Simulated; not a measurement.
# YN: the cost of one run

Method: DFT r2SCAN, scalar-relativistic, plane waves, PAW.

2 further runs of the same task are left out: 2 set aside as unsound or not needed.

## 1. The starting structure

Symmetry: P6_3mc, No. 186, hexagonal system. The conventional cell has a = 3.183 Å, b = 3.183 Å, c = 5.184 Å, α = 90.00°, β = 90.00°, γ = 120.00°. Around Ga (site symmetry 3m) lie 4 N at 1.95 Å. Around N (site symmetry 3m) lie 4 Ga at 1.95 Å.

As a file:

```xyz
4
Lattice="3.1831 0.0000 0.0000 -1.5915 2.7566 0.0000 0.0000 0.0000 5.1836" Properties=species:S:1:pos:R:3 pbc="T T T"
Ga    1.5915    0.9189    2.5872
Ga    0.0000    1.8378    5.1790
N     1.5915    0.9189    4.5403
N     0.0000    1.8378    1.9485
```

It goes back to an entry of the Materials Project.

This cell was relaxed beforehand with the same method: volume 11.37 Å³/atom, gap on the mesh 2.35 eV.

## 2. Swap Ga → Y

YN starts from the relaxed positions of GaN, with all lengths scaled by 1.218, a guess from tabulated radii.

## 3. A first look at the start (YN)

input.yaml

```yaml
crystal:
  lattice:
    - [3.8776905872, 0.0, 0.0]
    - [-1.9388452936, 3.3581785565, 0.0]
    - [0.0, 0.0, 6.3147090101]
  atoms:
    - { symbol: "Y", position: [0.6666666667, 0.3333333333, 0.4991072756] }
    - { symbol: "Y", position: [0.3333333333, 0.6666666667, 0.9991072756] }
    - { symbol: "N", position: [0.6666666667, 0.3333333333, 0.8758927244] }
    - { symbol: "N", position: [0.3333333333, 0.6666666667, 0.3758927244] }
basis:
  ecutwfc: 500
kpoints:
  mp_grid: { grid: [6, 6, 4] }
hamiltonian:
  xc: r2scan
scf:
  occupations: { method: gaussian, width: 0.1 }
output:
  forces: true
  stress: true
  eigenvalues: true
```

On the command line:

```console
dft run input.yaml --threads 1 --pin off --max-ram 2560MiB --backend cpu --events-out ev --progress --plain --runs-dir out
```

Q: Estimate wall time and peak memory on 1 thread of Arm Neoverse V1, shared host.

About 8.1 s, with a peak of 0.47 GiB.
